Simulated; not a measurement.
# AuS2: one candidate structure, part 2 of 3

Where does AuS2 go from the start given, AlB2 type (P6/mmm, No. 191)?

DFT PBE, scalar-relativistic, plane waves, PAW.

### Step 4. Rough relaxation on the coarse mesh (candidate A)

Input file input.yaml:

```yaml
crystal:
  lattice:
    - [4.7166904004, 0.0, 0.0]
    - [-2.3583452002, 4.0847737085, 0.0]
    - [0.0, 0.0, 2.7068094762]
  atoms:
    - { symbol: S, position: [0.3333333333, 0.6666666667, 0.5] }
    - { symbol: S, position: [0.6666666667, 0.3333333333, 0.5] }
    - { symbol: Au, position: [0.0, 0.0, 0.0] }
basis:
  ecutwfc: 420
kpoints:
  mp_grid: { grid: [6, 6, 6] }
hamiltonian:
  xc: pbe
scf:
  occupations: { method: gaussian, width: 0.1 }
  lower_state_search: "off"
output:
  forces: true
  stress: true
  eigenvalues: true
relax:
  adjacent_minimum: "off"
  f_tol: 0.04
  max_steps: 70
  cell: { stress_tol: 0.4 }
```

Launch:

```bash
dft run input.yaml --threads 1 --pin off --max-ram 2560MiB --backend cpu --events-out ev --progress --plain --runs-dir out
```

The log of the run:

```text
Warning: RAYON_NUM_THREADS=1 ignored (pool sized by the plan → 1); use --threads N
Engine: dft, x86_64-unknown-linux-gnu
Pseudopotentials: kind: paw
Pseudopotential: S, paw, valence charge 6, recommended cutoff 420 eV (normal), S.paw
Pseudopotential: Au, paw, valence charge 19, recommended cutoff 420 eV (normal), Au.paw
Functional definition: PBE
  parameter kappa = 0.804
  parameter beta = 0.06672455060314922
  exchange = pbe_x(kappa = kappa, mu = beta*pi^2/3)
  correlation = pbe_c(beta = beta)
Crystal: 3 atoms, lattice volume = 52.151 Å³
Basis set: ecut = 420 eV, 1023 PW (Γ), exchange–correlation on 64×64×40 points (8 copies of the dense FFT grid, shifted against one another)
Bands: 20, of which v1, the nominal top of the filled ones, is band 16 counted from 1 (15 counted from 0)
Symmetry: 24 space group operations
Space group: P6/mmm (ITA 191), of the structure as read, at distance tolerance 3.7e-5 Å
k-points: 28 of 216
Non-local potential: S, projectors of the file, l = 0: 2, l = 1: 2, l = 2: 2
Non-local potential: Au, projectors of the file, l = 0: 3, l = 1: 2, l = 2: 2, l = 3: 1
PAW form: soft (Blöchl's): semilocal exchange-correlation on the pseudo side does not see the compensation charge
PAW one-centre angular grid: S, 110 points (default); XC on 64 Gauss nodes
PAW one-centre angular grid: Au, 590 points (default); XC on 64 Gauss nodes
Initial density: superposition of atomic densities (neutral atoms: chi_scale 0, normalization atom), corrected by the library's trained network
Initial wavefunctions: pseudopotential atomic-orbital guess
Functional: x = pbe(κ = 0.804, μ = 0.2195149727645171), c = pbe(β = 0.06672455060314922)
SCF iter   1: F=—  HF=-14950.896904 eV  |F-HF|=—  |Δ(HF+E_count)|=         —  Δρ=4.48e-3  dr2=1.98e-2  ethr=1.77e-3  ⟨swp⟩=5.3  Hψ=2597  notcnv=0
preconditioner: auto → none  [metal: Δε(μ)=0.057 eV  Ē_g=8.749 eV  σ=0.100 eV  W_gap=0.31  n_scr=8 (ndim 8)  ℏωp=24.7 eV  f_vac=0.000  D(μ)=2.69/eV (n_scr^D=26)  sad-step TF]
SCF iter   2: F=—  HF=-14950.896279 eV  |F-HF|=—  |Δ(HF+E_count)|=   6.25e-4  Δρ=3.11e-3  dr2=1.17e-2  ethr=6.37e-5  ⟨swp⟩=1.0  Hψ=784  notcnv=0
SCF iter   3: F=—  HF=-14950.894109 eV  |F-HF|=—  |Δ(HF+E_count)|=   2.17e-3  Δρ=6.45e-4  dr2=1.18e-4  ethr=3.77e-5  ⟨swp⟩=2.3  Hψ=766  notcnv=0  defer=1
SCF iter   4: F=—  HF=-14950.894100 eV  |F-HF|=—  |Δ(HF+E_count)|=   8.67e-6  Δρ=1.81e-4  dr2=1.40e-5  ethr=3.81e-7  ⟨swp⟩=2.0  Hψ=970  notcnv=0  defer=1
SCF iter   5: F=—  HF=-14950.894169 eV  |F-HF|=—  |Δ(HF+E_count)|=   6.86e-5  Δρ=4.07e-5  dr2=6.14e-7  ethr=4.51e-8  ⟨swp⟩=2.4  Hψ=928  notcnv=0  defer=1
SCF iter   6: F=-14950.894169 eV  HF=-14950.894169 eV  |F-HF|=1.21e-8  |Δ(HF+E_count)|=   6.47e-8  Δρ=8.66e-6  dr2=2.79e-8  ethr=3.23e-10  ⟨swp⟩=6.2  Hψ=2516  notcnv=0
SCF 1 converged in 6 iterations: F = -14950.894169 eV  dr2 = 2.79e-8
relax step   1: F+E_penalty+E_count = -14950.89416857 eV  Δ(F+E_penalty+E_count) = +0.000e0 eV  max|allowed force component| = 1.511e-16 eV/Å  Δτ_max = 0.0000 Å  P = +0.959 GPa  Ω = 52.151 Å³  (6 SCF iters, dr2 threshold 1.00e-7 eV, accepted)
Crystal: 3 atoms, lattice volume = 52.669 Å³
Initial density: handed on by an earlier stage of this run
Initial wavefunctions: those handed on with the density
iter 1 solved again at ethr=1.79e-5 eV; its pass at ethr=3.10e-3 eV (dr2=5.56e-3 eV) is discarded
SCF iter   1: F=—  HF=-14950.923205 eV  |F-HF|=—  |Δ(HF+E_count)|=         —  Δρ=3.53e-3  dr2=5.50e-3  ethr=1.79e-5  ⟨swp⟩=1.1  Hψ=3454  notcnv=0
preconditioner: auto → none  [metal: Δε(μ)=0.125 eV  Ē_g=8.757 eV  σ=0.100 eV  W_gap=0.48  n_scr=8 (ndim 8)  ℏωp=24.5 eV  f_vac=0.000  D(μ)=2.25/eV (n_scr^D=26)]
SCF iter   2: F=—  HF=-14950.921523 eV  |F-HF|=—  |Δ(HF+E_count)|=   1.68e-3  Δρ=1.05e-3  dr2=3.20e-4  ethr=1.78e-5  ⟨swp⟩=2.3  Hψ=717  notcnv=0
SCF iter   3: F=—  HF=-14950.921464 eV  |F-HF|=—  |Δ(HF+E_count)|=   5.83e-5  Δρ=2.13e-4  dr2=6.89e-6  ethr=1.03e-6  ⟨swp⟩=2.1  Hψ=791  notcnv=0
SCF iter   4: F=—  HF=-14950.921581 eV  |F-HF|=—  |Δ(HF+E_count)|=   1.16e-4  Δρ=2.50e-5  dr2=2.19e-7  ethr=9.68e-10  ⟨swp⟩=3.6  Hψ=2598  notcnv=0
iter 5 did not close the SCF: its close was put off for the readings that it lacked (scf_convergence_deferred on its scf_iter line)
SCF iter   5: F=-14950.921581 eV  HF=-14950.921581 eV  |F-HF|=1.43e-9  |Δ(HF+E_count)|=   2.31e-8  Δρ=4.33e-6  dr2=6.65e-9  ethr=7.07e-10  ⟨swp⟩=2.0  Hψ=937  notcnv=0
SCF iter   6: F=-14950.921581 eV  HF=-14950.921581 eV  |F-HF|=9.09e-11  |Δ(HF+E_count)|=   1.31e-9  Δρ=8.46e-7  dr2=1.58e-10  ethr=2.14e-11  ⟨swp⟩=1.6  Hψ=1681  notcnv=0
SCF 2 converged in 6 iterations: F = -14950.921581 eV  dr2 = 1.58e-10
relax step   2: F+E_penalty+E_count = -14950.92158057 eV  Δ(F+E_penalty+E_count) = -2.741e-2 eV  max|allowed force component| = 8.866e-17 eV/Å  Δτ_max = 0.0000 Å  P = -0.491 GPa  Ω = 52.669 Å³  energy of the carried Pulay correction = -1.039e-4 eV  (6 SCF iters, dr2 threshold 3.00e-7 eV, accepted)
Crystal: 3 atoms, lattice volume = 51.653 Å³
Basis set: ecut = 420 eV, 987 PW (Γ), exchange–correlation on 64×64×40 points (8 copies of the dense FFT grid, shifted against one another)
iter 1 solved again at ethr=1.56e-5 eV; its pass at ethr=3.10e-3 eV (dr2=4.84e-3 eV) is discarded
SCF iter   1: F=—  HF=-14950.920218 eV  |F-HF|=—  |Δ(HF+E_count)|=         —  Δρ=2.68e-3  dr2=4.68e-3  ethr=1.56e-5  ⟨swp⟩=2.5  Hψ=3380  notcnv=0
preconditioner: auto → none  [metal: Δε(μ)=0.021 eV  Ē_g=8.854 eV  σ=0.100 eV  W_gap=0.12  n_scr=8 (ndim 8)  ℏωp=24.8 eV  f_vac=0.000  D(μ)=1.70/eV (n_scr^D=8)]
SCF iter   2: F=—  HF=-14950.919039 eV  |F-HF|=—  |Δ(HF+E_count)|=   1.18e-3  Δρ=8.96e-4  dr2=3.01e-4  ethr=1.51e-5  ⟨swp⟩=2.1  Hψ=842  notcnv=0
SCF iter   3: F=—  HF=-14950.918988 eV  |F-HF|=—  |Δ(HF+E_count)|=   5.13e-5  Δρ=2.07e-4  dr2=6.63e-6  ethr=9.70e-7  ⟨swp⟩=2.5  Hψ=853  notcnv=0
SCF iter   4: F=—  HF=-14950.919127 eV  |F-HF|=—  |Δ(HF+E_count)|=   1.39e-4  Δρ=3.25e-5  dr2=3.47e-7  ethr=2.14e-8  ⟨swp⟩=2.7  Hψ=877  notcnv=0
iter 5 did not close the SCF: its close was put off for the readings that it lacked (scf_convergence_deferred on its scf_iter line)
SCF iter   5: F=-14950.919127 eV  HF=-14950.919127 eV  |F-HF|=3.51e-9  |Δ(HF+E_count)|=   3.25e-8  Δρ=4.78e-6  dr2=5.12e-9  ethr=1.12e-9  ⟨swp⟩=2.1  Hψ=925  notcnv=0
SCF iter   6: F=-14950.919127 eV  HF=-14950.919127 eV  |F-HF|=8.55e-11  |Δ(HF+E_count)|=   4.51e-9  Δρ=7.81e-7  dr2=1.11e-10  ethr=1.65e-11  ⟨swp⟩=1.8  Hψ=1611  notcnv=0
SCF 3 converged in 6 iterations: F = -14950.919127 eV  dr2 = 1.11e-10
relax step   3: F+E_penalty+E_count = -14950.91912694 eV  Δ(F+E_penalty+E_count) = +2.454e-3 eV  max|allowed force component| = 6.553e-17 eV/Å  Δτ_max = 0.0000 Å  P = +0.963 GPa  Ω = 51.653 Å³  energy of the carried Pulay correction = -4.851e-6 eV  (6 SCF iters, dr2 threshold 3.00e-7 eV, rejected (line search))
Crystal: 3 atoms, lattice volume = 52.311 Å³
Basis set: ecut = 420 eV, 1011 PW (Γ), exchange–correlation on 64×64×40 points (8 copies of the dense FFT grid, shifted against one another)
iter 1 solved again at ethr=4.48e-6 eV; its pass at ethr=3.10e-3 eV (dr2=1.39e-3 eV) is discarded
SCF iter   1: F=—  HF=-14950.927417 eV  |F-HF|=—  |Δ(HF+E_count)|=         —  Δρ=1.47e-3  dr2=1.63e-3  ethr=4.48e-6  ⟨swp⟩=2.0  Hψ=3198  notcnv=0
preconditioner: auto → none  [metal: Δε(μ)=0.059 eV  Ē_g=8.792 eV  σ=0.100 eV  W_gap=0.31  n_scr=8 (ndim 8)  ℏωp=24.6 eV  f_vac=0.000  D(μ)=2.02/eV (n_scr^D=8)]
SCF iter   2: F=—  HF=-14950.927013 eV  |F-HF|=—  |Δ(HF+E_count)|=   4.04e-4  Δρ=4.93e-4  dr2=9.96e-5  ethr=4.48e-6  ⟨swp⟩=2.4  Hψ=843  notcnv=0
SCF iter   3: F=—  HF=-14950.927120 eV  |F-HF|=—  |Δ(HF+E_count)|=   1.07e-4  Δρ=1.18e-4  dr2=2.17e-6  ethr=3.21e-7  ⟨swp⟩=2.4  Hψ=836  notcnv=0
SCF iter   4: F=—  HF=-14950.927116 eV  |F-HF|=—  |Δ(HF+E_count)|=   3.88e-6  Δρ=2.04e-5  dr2=1.26e-7  ethr=6.99e-9  ⟨swp⟩=2.5  Hψ=854  notcnv=0
iter 5 did not close the SCF: its close was put off for the readings that it lacked (scf_convergence_deferred on its scf_iter line)
SCF iter   5: F=-14950.927116 eV  HF=-14950.927116 eV  |F-HF|=1.09e-9  |Δ(HF+E_count)|=   3.67e-9  Δρ=2.59e-6  dr2=1.63e-9  ethr=4.05e-10  ⟨swp⟩=2.2  Hψ=958  notcnv=0
SCF iter   6: F=-14950.927116 eV  HF=-14950.927116 eV  |F-HF|=2.91e-11  |Δ(HF+E_count)|=   1.44e-9  Δρ=4.32e-7  dr2=3.51e-11  ethr=5.24e-12  ⟨swp⟩=2.1  Hψ=1955  notcnv=0
SCF 4 converged in 6 iterations: F = -14950.927116 eV  dr2 = 3.51e-11
relax step   4: F+E_penalty+E_count = -14950.92711623 eV  Δ(F+E_penalty+E_count) = -5.536e-3 eV  max|allowed force component| = 7.816e-17 eV/Å  Δτ_max = 0.0000 Å  P = -0.074 GPa  Ω = 52.311 Å³  energy of the carried Pulay correction = -7.345e-5 eV  (6 SCF iters, accepted)
Initial wavefunctions: pseudopotential atomic-orbital guess (no wavefunctions were taken with the density)
iter 1 solved again at ethr=2.04e-8 eV; its pass at ethr=3.10e-3 eV (dr2=6.34e-6 eV) is discarded
SCF iter   1: F=—  HF=-14950.926970 eV  |F-HF|=—  |Δ(HF+E_count)|=         —  Δρ=1.93e-4  dr2=5.71e-7  ethr=2.04e-8  ⟨swp⟩=3.1  Hψ=4154  notcnv=0
preconditioner: auto → none  [metal: Δε(μ)=0.051 eV  Ē_g=8.785 eV  σ=0.100 eV  W_gap=0.27  n_scr=8 (ndim 8)  ℏωp=24.6 eV  f_vac=0.000  D(μ)=2.02/eV (n_scr^D=8)]
SCF iter   2: F=—  HF=-14950.927155 eV  |F-HF|=—  |Δ(HF+E_count)|=   1.84e-4  Δρ=9.61e-5  dr2=1.30e-7  ethr=1.84e-9  ⟨swp⟩=1.0  Hψ=561  notcnv=0
iter 3 did not close the SCF: its close was put off for the readings that it lacked (scf_convergence_deferred on its scf_iter line)
SCF iter   3: F=-14950.927176 eV  HF=-14950.927176 eV  |F-HF|=3.30e-8  |Δ(HF+E_count)|=   2.18e-5  Δρ=4.02e-6  dr2=1.12e-9  ethr=4.20e-10  ⟨swp⟩=2.2  Hψ=727  notcnv=0
iter 4 did not close the SCF: its close was put off for the readings that it lacked (scf_convergence_deferred on its scf_iter line)
SCF iter   4: F=-14950.927176 eV  HF=-14950.927176 eV  |F-HF|=7.73e-10  |Δ(HF+E_count)|=   3.27e-8  Δρ=7.50e-7  dr2=5.71e-11  ethr=3.61e-12  ⟨swp⟩=2.3  Hψ=968  notcnv=0
iter 5 did not close the SCF: its close was put off for the readings that it lacked (scf_convergence_deferred on its scf_iter line)
SCF iter   5: F=-14950.927176 eV  HF=-14950.927176 eV  |F-HF|=5.46e-12  |Δ(HF+E_count)|=  7.89e-10  Δρ=1.41e-7  dr2=7.65e-12  ethr=1.00e-12  ⟨swp⟩=1.5  Hψ=615  notcnv=0
SCF iter   6: F=-14950.927176 eV  HF=-14950.927176 eV  |F-HF|=5.46e-12  |Δ(HF+E_count)|=  3.64e-12  Δρ=2.00e-8  dr2=3.90e-14  ethr=1.00e-12  ⟨swp⟩=2.0  Hψ=1362  notcnv=0
SCF 5 converged in 6 iterations: F = -14950.927176 eV  dr2 = 3.90e-14
relax step   5: F+E_penalty+E_count = -14950.92717643 eV  Δ(F+E_penalty+E_count) = -6.020e-5 eV  max|allowed force component| = 7.353e-17 eV/Å  Δτ_max = 0.0000 Å  P = -0.076 GPa  Ω = 52.311 Å³  stress off target by 1.08e-1 GPa  SCF on the basis re-selected at this cell (its energy is not comparable with the rows above)  (6 SCF iters)
basis re-selected at this cell: Δ(F+E_penalty+E_count) = -6.020e-5 eV, ΔP = -0.001 GPa vs the last step (what re-selecting the basis moved, of the pressure what is left beyond the Pulay correction that the steps carried, after the strain that the cell walked since its last selection, with what the two solves' SCF thresholds leave and, on support functions, any second-order correction that the steps lacked; it is no measure of the basis error at this ecutwfc). This SCF's stress stands 1.08e-1 GPa from its target on what of the cell is left free (relax.cell.stress_tol is 4.00e-1 GPa) and its largest allowed force component is 7.35e-17 eV/Å (relax.f_tol is 4.00e-2 eV/Å): within both
SCF converged after 6 iterations
Free energy (F): -14950.927176 eV
Harris-Foulkes:  -14950.927176 eV  (|F-HF|=5.46e-12)
Internal energy: -14950.917072 eV  (E = F + TS)
E sigma→0 (E₀):  -14950.922124 eV
Entropy (-TS):   -0.010104 eV (-3.368 meV/atom)
Fermi energy:    11.879070 eV
--- Per-component energies (eV) ---
  E_band       = -297.662252
  E_kinetic    = 811.785866
  E_local      = -2730.867447  (includes V_loc(G=0)·N_el)
  E_nonlocal   = 134.855315
  E_hartree    = 1152.310001
  E_xc         = -418.579486
  E_vxc        = -445.345458  (∫ρ·V_xc dr)
  E_paw        = -10907.794899  (= ΣΔE_a)
  E_vpaw       = -372.711990  (= ΣTr[D̂ρ^β])
  E_aug_tail   = 0.001463  (compensation charges beyond the density's cutoff)
  E_ewald      = -2992.627886
  E_smearing   = -0.010104  (= −TS)
  E_closure    = 0.000000  (closes the sum)
  Σ components = -14950.927176   (vs F -14950.927176, Δ=0.00e0)
--- Forces (eV/Å), atoms counted from 1 ---
  atom   1  S      0.00000000    -0.00000000     0.00000000
  atom   2  S      0.00000000     0.00000000     0.00000000
  atom   3  Au    -0.00000000    -0.00000000     0.00000000
  max |Σ_I F_I| component: 9.25e-18 eV/Å
--- Stress (GPa, compression-positive) ---
       -0.108092       0.000000       0.000000
        0.000000      -0.108092       0.000000
        0.000000       0.000000      -0.010707
  P = ⅓ Tr σ = -0.0756 GPa (-0.756 kbar)
--- Band table (eV; the first three rows and the last of 28) ---
  k-point 0: bands = ["-93.0261", "-44.4965", "-44.4613", "-44.4613", "-3.6271", "0.2480", "5.5885", "5.5885", "6.1945", "9.3417", "9.3417", "9.5427", "9.5427", "10.1456", "10.1456", "10.9889", "12.4504", "14.4890", "19.7408", "20.3878"]
  k-point 1: bands = ["-93.0245", "-44.5386", "-44.4576", "-44.4576", "-3.2436", "0.5935", "5.9456", "5.9456", "6.9696", "8.1452", "8.1452", "9.4486", "9.9976", "9.9976", "10.8515", "10.8515", "12.1287", "12.6484", "20.4640", "20.4640"]
  k-point 2: bands = ["-93.0212", "-44.6222", "-44.4502", "-44.4502", "-2.2646", "1.4622", "6.0030", "6.9353", "6.9353", "7.1704", "7.1704", "9.4175", "9.4175", "9.4742", "9.8389", "12.3342", "12.3342", "13.0209", "19.4532", "19.4532"]
  k-point 27: bands = ["-93.0195", "-44.6637", "-44.4466", "-44.4466", "-0.2342", "-0.2342", "6.2887", "6.2887", "6.8201", "7.3687", "7.3687", "8.9280", "9.1557", "9.1557", "11.5731", "11.5731", "13.6295", "14.0561", "15.6177", "18.3875"]
--- Relaxed structure (4 steps of the walk, 3 accepted, 1 SCFs on fresh bases) ---
  F+E_penalty+E_count = -14950.92717643 eV   max|allowed force component| = 7.353e-17 eV/Å   (the final SCF, on the basis selected at the relaxed cell)
  cell:  # Å, volume = 52.3112 Å³
    - [4.647071771569606, 0.0, 0.0]
    - [-2.323535885784803, 4.024482207388835, 0.0]
    - [0.0, 0.0, 2.7970810388328493]
  atoms:
    - { symbol: S, position: [0.3333333333333333, 0.6666666666666666, 0.5] }
    - { symbol: S, position: [0.6666666666666665, 0.3333333333333333, 0.5] }
    - { symbol: Au, position: [3.578151743356666e-36, 2.6193888733282453e-36, 0.0] }
```

Wall time 4.8 s (1 thread of Intel Xeon 6975P-C (Granite Rapids), shared host); peak memory 0.38 GiB.

Relaxation path:

```csv
step,energy from step 1 (eV/cell),largest force component (eV/Å),pressure (GPa),volume (Å³)
1,0.0000,0.0000,0.96,52.15
2,-0.0274,0.0000,-0.49,52.67
3,-0.0250,0.0000,0.96,51.65
4,-0.0329,0.0000,-0.07,52.31
5,-0.0330,0.0000,-0.08,52.31
```

Step 1 is the start. Step 5 repeats the geometry before it on a plane-wave basis chosen anew for that cell, so its energy need not be comparable with the rows above. Step 3 was tried and not accepted.

|  | before | after | change |
| --- | --- | --- | --- |
| a (Å) | 4.717 | 4.647 | -1.5 % |
| b (Å) | 4.717 | 4.647 | -1.5 % |
| c (Å) | 2.707 | 2.797 | +3.3 % |
| volume (Å³/atom) | 17.38 | 17.44 | +0.3 % |
| shortest distance (Å) | 2.707 | 2.683 | -0.9 % |
| space group (0.01 Å) | P6/mmm | P6/mmm | same |

Forces and stress were held to the start's 24 operations: a distortion of lower symmetry was not tested.

(Continued in part 3 of 3.)
